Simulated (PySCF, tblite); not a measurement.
**C₅H₁₁AsNSi+: geometry, infrared bands and NMR shifts**

What infrared bands and NMR shifts should C₅H₁₁AsNSi+ (`C=N[Si@@H]([AsH3+])C1=CCC1`) show?

Computed with tblite 0.8.0 and PySCF 2.14.0, with density-fitted response routines of our own, on a single molecule in the gas phase. Atoms count from 0, in the outputs and in this text.

## 1. The starting structure

19 atoms, charge 1, multiplicity 1; geometry from: force field or distance geometry start.

Bonds of the start (Å): C0–N1 1.25, N1–Si2 1.74, Si2–As3 2.34, Si2–C4 1.83, C4–C5 1.31, C5–C6 1.46, C6–C7 1.48, C7–C4 1.49, C0–H8 1.08, C0–H9 1.11, Si2–H10 1.47, As3–H11 1.56, As3–H12 1.54, As3–H13 1.58, C5–H14 1.08, C6–H15 1.12, C6–H16 1.11, C7–H17 1.09, C7–H18 1.11.

## 2. Geometry optimisation with GFN2-xTB

What the job is given:

```
{"job": {"kind": "relax", "xc": "GFN2-xTB", "basis": "xTB"}, "charge": 1, "multiplicity": 1}
C     -1.530600     2.591600    -0.468600
N     -1.951400     1.480600    -0.078600
Si    -1.104100     0.072800     0.483200
As    -2.132100    -1.825500    -0.411800
C      0.685900    -0.014500     0.111800
C      1.468900     0.694700    -0.667400
C      2.630100    -0.114000    -0.298100
C      1.758300    -0.926200     0.587200
H     -0.496800     2.902600    -0.543500
H     -2.305900     3.329900    -0.764100
H     -1.215000     0.004200     1.946100
H     -1.142700    -3.019500    -0.566300
H     -2.825800    -1.505500    -1.743800
H     -3.278400    -2.197700     0.611300
H      1.315700     1.551000    -1.310100
H      3.423500     0.388500     0.315400
H      3.138600    -0.652700    -1.125500
H      1.922300    -0.765000     1.651100
H      1.629600    -1.986100     0.279500
```

On the command line:

```
OMP_NUM_THREADS=1 python probes_run.py task.json out
```

This one command runs all jobs of the session in turn.

**Question.** This job is followed by: GFN2-xTB harmonic vibrations, gas phase; GIAO PBE0/pcSseg-1 NMR shielding, non-relativistic, gas phase. What will the session give for the following? strongest single infrared mode (GFN2-xTB); zero-point energy (GFN2-xTB); ¹³C shifts against TMS (PBE0/pcSseg-1); ¹H shifts against TMS (PBE0/pcSseg-1, means over atoms taken as alike); ¹⁵N shifts against NH3 (PBE0/pcSseg-1); ²⁹Si shifts against TMS (PBE0/pcSseg-1); ⁷⁵As shifts against AsH3 (PBE0/pcSseg-1).

As calculated:

```
                                                              quantity                                                     value
                             strongest single infrared mode (GFN2-xTB)                                      884 cm⁻¹, 394 km/mol
                                          zero-point energy (GFN2-xTB)                                             85.0 kcal/mol
                                ¹³C shifts against TMS (PBE0/pcSseg-1)                       190.6, 182.3, 138.1, 38.6, 37.9 ppm
¹H shifts against TMS (PBE0/pcSseg-1, means over atoms taken as alike)  9.03, 9.03, 7.88, 6.94, 4.58, 3.35, 3.32, 2.90, 2.77 ppm
                                ¹⁵N shifts against NH3 (PBE0/pcSseg-1)                                                 381.9 ppm
                               ²⁹Si shifts against TMS (PBE0/pcSseg-1)                                                   0.3 ppm
                              ⁷⁵As shifts against AsH3 (PBE0/pcSseg-1)                                                   218 ppm
```

Over 210 steps the energy fell by 1.140 eV; of the close pairs, Si2–As3 changed most, 2.337 to 2.536 Å. All 51 modes are real, so the xTB geometry is a minimum. The strongest single mode, at 884 cm⁻¹, has its largest shares on H11, H13 and H12 (the list is cut at 3 atoms). GFN2-xTB is a fitted tight-binding method: band positions and strengths are rough. Its intensities can rank the bands wrongly. At PBE0/pcSseg-1: The largest span, 675 ppm, is at N1, where the paramagnetic term is -446 ppm. By nearest atom (PBE0/pcSseg-1), the HOMO sits on N1 41 %; C4 16 % and the LUMO on C0 24 %; Si2 22 %. Spin-orbit coupling is left out, which matters for shieldings and couplings at and beside the heavy atoms.

Wall time with 19 atoms in the input: PBE0/pcSseg-1 NMR shielding in PySCF, 50 s, on one thread of Arm Neoverse V2. The hosts were shared with other jobs, which can slow a run.
